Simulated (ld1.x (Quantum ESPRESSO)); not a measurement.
**Pseudopotential generation for Zr: ultrasoft, PBE**

Aim: build the potential from the settings below, then test how well it stands in for the atom: other configurations, scattering, ghost states and the plane-wave cutoff that it needs.

Program: ld1.x (Quantum ESPRESSO) 7.5. Reference atom: PBE, scalar-relativistic, spherical and spin-unpolarised. All values are calculated.

### Step 1. The atom and the settings

The settings as typed:

```
element                 : zirconium (Zr, Z = 40)
type                    : ultrasoft
frozen core             : [Ar] 3d10
valence charge          : 12
reference configuration : 4s2 4p6 4d2 5s2 5p0
partial waves           : 4s (bound): rcut 1.55, rcutus 1.60 bohr; 5s (bound): rcut 1.55, rcutus 1.60 bohr; 4p (bound): rcut 1.80, rcutus 2.35 bohr; 5p (bound, empty): rcut 1.80, rcutus 2.35 bohr; 4d (bound): rcut 2.45, rcutus 3.30 bohr; 4d channel at 0.15 Ry: rcut 2.45, rcutus 3.30 bohr
local potential         : all-electron potential smoothed inside 3.15 bohr (lloc = -1)
core correction         : Bessel-smoothed model core inside 0.95 bohr
augmentation charge     : built from norm-conserving waves at rcut, not smoothed further
```

The nodes and maxima of the atom's own shells, from an earlier all-electron run, set the scale for the radii.

All-electron outer shells of the reference configuration (PBE, scalar-relativistic, ld1.x):

```
shell  level (eV)  outermost node (bohr)  outermost maximum (bohr)
   3p     -317.66                   0.18                      0.40
   3d     -174.71                      –                      0.35
   4s      -54.50                   0.55                      1.08
   4p      -32.46                   0.56                      1.17
   5s       -4.44                   1.47                      3.15
   4d       -3.60                   0.58                      1.59
   5p       -1.47                   1.70                      4.15
```

### Step 2. Generation

File Zr.in:

```
 &input
   title='Zr', zed=40., rel=1, dft='PBE', iswitch=3,
   config='[Kr] 4d2 5s2 5p0',
   nld=3, rlderiv=3.60, eminld=-6.0, emaxld=5.0, deld=0.02
 /
 &inputp
   pseudotype=3, tm=.true., lloc=-1, rcloc=3.15,
   nlcc=.true., new_core_ps=.true., rcore=0.95,
   file_pseudopw='Zr.UPF', file_wfcaegen='ae.wfc', file_wfcncgen='nc.wfc', file_beta='beta', file_chi='chi', file_wfcusgen='us.wfc'
 /
6
4S  1  0   2.00   0.00  1.55  1.60  0.0
5S  2  0   2.00   0.00  1.55  1.60  0.0
4P  2  1   6.00   0.00  1.80  2.35  0.0
5P  3  1   0.00   0.00  1.80  2.35  0.0
4D  3  2   2.00   0.00  2.45  3.30  0.0
4D  3  2   0.00   0.15  2.45  3.30  0.0
 &test
   configts(1)='4s2 4p6 4d2 5s2 5p0'
 /
```

Command:

```
$ ld1.x < Zr.in > Zr.out
```

What the program wrote to Zr.out (without the banner and most projector matrices):

```text
     Program LD1 v.7.5
     --------------------------- All-electron run ----------------------------

     Zr
     scalar relativistic calculation

     atomic number is 40.00
     dft =PBE   lsd =0 sic =0 latt =0  beta=0.20 tr2=1.0E-14
     Exchange-correlation= PBE
                           (   1   4   3   4   0   0   0)
     mesh =1225 r(mesh) = 100.59681 a.u. xmin = -7.00 dx = 0.01250
     1 Ry =  13.60569312 eV, c = 137.03599908

     n l     nl                  e(Ry)          e(Ha)          e(eV)
     1 0     1S 1( 2.00)     -1310.1237      -655.0619    -17825.1411
     2 0     2S 1( 2.00)      -181.5303       -90.7651     -2469.8452
     2 1     2P 1( 6.00)      -161.8775       -80.9388     -2202.4559
     3 0     3S 1( 2.00)       -29.7501       -14.8750      -404.7707
     3 1     3P 1( 6.00)       -23.3474       -11.6737      -317.6579
     4 0     4S 1( 2.00)        -4.0060        -2.0030       -54.5045
     4 1     4P 1( 6.00)        -2.3859        -1.1929       -32.4614
     3 2     3D 1(10.00)       -12.8408        -6.4204      -174.7080
     4 2     4D 1( 2.00)        -0.2645        -0.1323        -3.5989
     5 0     5S 1( 2.00)        -0.3263        -0.1631        -4.4392
     5 1     5P 1( 0.00)        -0.1080        -0.0540        -1.4693

     final scf error:  3.8E-15 reached in  25 iterations

     Etot =   -7197.066779 Ry,   -3598.533389 Ha,  -97921.081979 eV

     Ekin =    7400.180090 Ry,    3700.090045 Ha,  100684.579354 eV
     Encl =  -17329.433663 Ry,   -8664.716831 Ha, -235778.956414 eV
     Eh   =    2959.970718 Ry,    1479.985359 Ha,   40272.453242 eV
     Exc  =    -227.783923 Ry,    -113.891962 Ha,   -3099.158161 eV

     normalization and overlap integrals

     s(1S/1S) =  1.000000  <r> =   0.0371  <r2> =    0.0019  r(max) =   0.0241
     s(2S/2S) =  1.000000  <r> =   0.1626  <r2> =    0.0312  r(max) =   0.1368
     s(2P/2P) =  1.000000  <r> =   0.1417  <r2> =    0.0245  r(max) =   0.1093
     s(3S/3S) =  1.000000  <r> =   0.4585  <r2> =    0.2410  r(max) =   0.4060
     s(3P/3P) =  1.000000  <r> =   0.4621  <r2> =    0.2489  r(max) =   0.4010
     s(4S/4S) =  1.000000  <r> =   1.2129  <r2> =    1.6687  r(max) =   1.0764
     s(4P/4P) =  1.000000  <r> =   1.3687  <r2> =    2.1516  r(max) =   1.1748
     s(3D/3D) =  1.000000  <r> =   0.4525  <r2> =    0.2477  r(max) =   0.3495
     s(4D/4D) =  1.000000  <r> =   2.2977  <r2> =    6.6283  r(max) =   1.5859
     s(5S/5S) =  1.000000  <r> =   3.7281  <r2> =   15.8828  r(max) =   3.1538
     s(5P/5P) =  1.000000  <r> =   5.1644  <r2> =   31.0604  r(max) =   4.1521

     ------------------------ End of All-electron run ------------------------

     --------------------- Generating US pseudopotential ---------------------

      Generating local potential from pseudized AE potential:
      Matching radius rcloc =   3.1500

      Local pseudo, rcloc= 3.115 Estimated cut-off energy=     2.48 Ry

      Computing core charge for nlcc:

       r > 0.96 : true rho core
      Core charge pseudized with two Bessel functions
      Integrated core pseudo-charge :   8.43

      Wfc   4S  rcut= 1.547  Using Troullier-Martins method
      Wfc-us  4S rcutus= 1.586  Estimated cut-off energy=    20.52 Ry

      Wfc   5S  rcut= 1.547  Using Troullier-Martins method
      Wfc-us  5S rcutus= 1.586  Estimated cut-off energy=    36.32 Ry

      Wfc   4P  rcut= 1.797  Using Troullier-Martins method
      Wfc-us  4P rcutus= 2.366  Estimated cut-off energy=    15.41 Ry

      Wfc   5P  rcut= 1.797  Using Troullier-Martins method
      Wfc-us  5P rcutus= 2.366  Estimated cut-off energy=    28.92 Ry

      Wfc   4D  rcut= 2.426  Using Troullier-Martins method
      Wfc-us  4D rcutus= 3.274  Estimated cut-off energy=    10.91 Ry

      Wfc   4D  rcut= 2.426  Using Troullier-Martins method
      Wfc-us  4D rcutus= 3.274  Estimated cut-off energy=    18.01 Ry

     ------------------- End of pseudopotential generation -------------------

     [... the all-electron block is printed once more ...]


     Computing logarithmic derivative in   3.59624

       Warning: n=1, l=0 expected 0 nodes, found 1
       Setting wfc to zero for this iteration
       (This warning will only be printed once per wavefunction)

       Warning: n=2, l=1 expected 0 nodes, found 1
       Setting wfc to zero for this iteration
       (This warning will only be printed once per wavefunction)

     Computing logarithmic derivative in   3.59624
     Computing the partial wave expansion
     R is outside the sphere for l=    0 j= 0.00
     R is outside the sphere for l=    0 j= 0.00
     R is outside the sphere for l=    1 j= 0.00
     R is outside the sphere for l=    1 j= 0.00
     R is outside the sphere for l=    2 j= 0.00
     R is outside the sphere for l=    2 j= 0.00

     ---------------------- Testing the pseudopotential ----------------------

     Zr
     scalar relativistic calculation

     atomic number is 40.00   valence charge is 12.00
     dft =PBE   lsd =0 sic =0 latt =0  beta=0.20 tr2=1.0E-14
     mesh =1225 r(mesh) = 100.59681 xmin = -7.00 dx = 0.01250

     n l     nl             e AE (Ry)        e PS (Ry)    De AE-PS (Ry)
     1 0     4S   1( 2.00)       -4.00601       -4.10511        0.09911  !
     2 1     4P   1( 6.00)       -2.38587       -2.47788        0.09201  !
     3 2     4D   1( 2.00)       -0.26451       -0.33314        0.06863  !
     2 0     5S   1( 2.00)       -0.32628       -0.28604       -0.04023  !
     3 1     5P   1( 0.00)       -0.10799       -0.11294        0.00495

     eps = 8.1E-15  iter = 19

     Etot =   -7197.066779 Ry,   -3598.533389 Ha,  -97921.081979 eV
     Etotps =  -115.902497 Ry,     -57.951248 Ha,   -1576.933804 eV

     Ekin =      21.031435 Ry,      10.515718 Ha,     286.147255 eV
     Encl =    -154.596762 Ry,     -77.298381 Ha,   -2103.396099 eV
     Ehrt =      72.791555 Ry,      36.395778 Ha,     990.379559 eV
     Ecxc =     -34.939698 Ry,     -17.469849 Ha,    -475.378806 eV
     (Ecc =     -21.640665 Ry,     -10.820333 Ha,    -294.436250 eV)
     Epseu=     -20.189028 Ry,     -10.094514 Ha,    -274.685714 eV

     ---------------------- End of pseudopotential test ----------------------
```

Wall time 2.4 s (1 thread of Neoverse-V1, shared host). This counts the later configuration tests of the new file too.

All-electron and pseudo partial waves u(r) = r·R(r), from the program's wave files:

| r (bohr) | 4s AE | 4s PS | 5s AE | 5s PS |
| --- | --- | --- | --- | --- |
| 0.165 | 0.1580 | 0.4007 | -0.0465 | -0.1397 |
| 0.330 | -0.5540 | 0.7543 | 0.1659 | -0.2582 |
| 0.495 | -0.2122 | 1.0231 | 0.0492 | -0.3390 |
| 0.660 | 0.4080 | 1.1855 | -0.1423 | -0.3727 |
| 0.825 | 0.8418 | 1.2397 | -0.2541 | -0.3585 |
| 0.990 | 1.0302 | 1.2011 | -0.2669 | -0.3023 |
| 1.155 | 1.0383 | 1.0966 | -0.2065 | -0.2140 |
| 1.320 | 0.9438 | 0.9566 | -0.1047 | -0.1052 |
| 1.485 | 0.8057 | 0.8064 | 0.0129 | 0.0130 |
| 1.650 | 0.6600 | 0.6600 | 0.1298 | 0.1298 |
| 1.815 | 0.5255 | 0.5255 | 0.2365 | 0.2365 |
| 1.980 | 0.4101 | 0.4101 | 0.3285 | 0.3285 |
| 2.145 | 0.3153 | 0.3153 | 0.4045 | 0.4045 |
| 2.310 | 0.2398 | 0.2398 | 0.4649 | 0.4649 |
| 2.475 | 0.1809 | 0.1809 | 0.5109 | 0.5109 |
| 2.640 | 0.1356 | 0.1356 | 0.5442 | 0.5442 |
| 2.805 | 0.1011 | 0.1011 | 0.5664 | 0.5664 |
| 2.970 | 0.0751 | 0.0751 | 0.5790 | 0.5790 |
| 3.135 | 0.0556 | 0.0556 | 0.5834 | 0.5834 |
| 3.300 | 0.0411 | 0.0411 | 0.5809 | 0.5809 |
| 3.465 | 0.0303 | 0.0303 | 0.5728 | 0.5728 |
| 3.630 | 0.0222 | 0.0222 | 0.5600 | 0.5600 |
| 3.795 | 0.0163 | 0.0163 | 0.5436 | 0.5436 |
| 3.960 | 0.0119 | 0.0119 | 0.5244 | 0.5244 |
| 4.125 | 0.0087 | 0.0087 | 0.5030 | 0.5030 |
| 4.290 | 0.0064 | 0.0064 | 0.4802 | 0.4802 |

(Part 1 of 2 ends here.)
